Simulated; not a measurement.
# Sn: one candidate structure

Where does Sn go from the start given, samarium (9R) type (R-3m, No. 166)?

Method: DFT PBE, scalar-relativistic, plane waves, PAW.

**1. Starting point**

It takes space group R-3m (No. 166, trigonal). Conventional cell: a = 3.894 Å, b = 3.894 Å, c = 28.229 Å, α = 90.00°, β = 90.00°, γ = 120.00°. Around Sn (site symmetry -3m) lie 12 Sn at 3.86 to 3.89 Å. Sn (site symmetry 3m) is surrounded by 12 Sn at 3.86 to 3.89 Å.

Structure file:

```cif
data_structure
_symmetry_space_group_name_H-M 'R-3m:H'
_symmetry_Int_Tables_number 166
_cell_length_a 3.8940
_cell_length_b 3.8940
_cell_length_c 28.2290
_cell_angle_alpha 90.000
_cell_angle_beta 90.000
_cell_angle_gamma 120.000
_cell_volume 370.69
loop_
_atom_site_label
_atom_site_type_symbol
_atom_site_symmetry_multiplicity
_atom_site_Wyckoff_symbol
_atom_site_fract_x
_atom_site_fract_y
_atom_site_fract_z
_atom_site_occupancy
Sn1 Sn 3 a 0.00000 0.00000 0.00000 1
Sn2 Sn 6 c 0.00000 0.00000 0.22222 1
```

**2. Probe: one point at the start**

The input, input.yaml:

```yaml
crystal:
  lattice:
    - [1.9469842632, 1.1240918884, 9.4096527754]
    - [-1.9469842632, 1.1240918884, 9.4096527754]
    - [0.0, -2.2481837769, 9.4096527754]
  atoms:
    - { symbol: Sn, position: [0.0, 0.0, 0.0] }
    - { symbol: Sn, position: [0.22222, 0.22222, 0.22222] }
    - { symbol: Sn, position: [0.77778, 0.77778, 0.77778] }
basis:
  ecutwfc: 420
kpoints:
  mp_grid: { grid: [6, 6, 6] }
hamiltonian:
  xc: pbe
scf:
  occupations: { method: gaussian, width: 0.1 }
  lower_state_search: "off"
output:
  forces: true
  stress: true
  eigenvalues: true
```

The program printed, shortened:

```text
Warning: RAYON_NUM_THREADS=1 ignored (pool sized by the plan → 1); use --threads N
[...]
Pseudopotentials: kind: paw
Pseudopotential: Sn, paw, valence charge 14, recommended cutoff 420 eV (normal), Sn.paw
Functional definition: PBE
[...]
Crystal: 3 atoms, lattice volume = 123.563 Å³
Basis set: ecut = 420 eV, 2461 PW (Γ), FFT grids on a1−a3, a2−a3, a3, exchange–correlation on 54×54×144 points (8 copies of the dense FFT grid, shifted against one another)
Bands: 26, of which v1, the nominal top of the filled ones, is band 21 counted from 1 (20 counted from 0)
Symmetry: 12 space group operations
Space group: R-3m (ITA 166), of the structure as read, at distance tolerance 5.0e-5 Å
k-points: 32 of 216
[...]
SCF iter   7: F=-18071.039826 eV  HF=-18071.039826 eV  |F-HF|=1.40e-8  |Δ(HF+E_count)|=   3.87e-7  Δρ=4.69e-6  dr2=5.34e-8  ethr=2.38e-10  ⟨swp⟩=5.9  Hψ=4202  notcnv=0
[...]
SCF converged after 7 iterations
Free energy (F): -18071.039826 eV
[...]
E sigma→0 (E₀):  -18071.032632 eV
Entropy (-TS):   -0.014388 eV (-4.796 meV/atom)
Fermi energy:    5.964594 eV
[...]
--- Forces (eV/Å), atoms counted from 1 ---
  atom   1  Sn     0.00000000     0.00000000     0.00000000
  atom   2  Sn     0.00000000    -0.00000000     0.18961293
  atom   3  Sn     0.00000000     0.00000000    -0.18961293
[...]
--- Stress (GPa, compression-positive) ---
       -7.240115       0.000000       0.000000
        0.000000      -7.240115      -0.000000
        0.000000      -0.000000      -7.076918
  P = ⅓ Tr σ = -7.1857 GPa (-71.857 kbar)
--- Band table (eV; the first three rows and the last of 32) ---
[... band rows left out ...]
[...]
```

Run time: 5.9 s. Hardware: 1 thread of an x86-64 CPU, shared host; peak memory 0.44 GiB.

Read-out: pressure -7.2 GPa, largest force 0.19 eV/Å, gap on this mesh none (metal). With stress or forces this large, a rough relaxation on a coarse mesh goes ahead of the careful one.

(Part 1 of 3 ends here.)
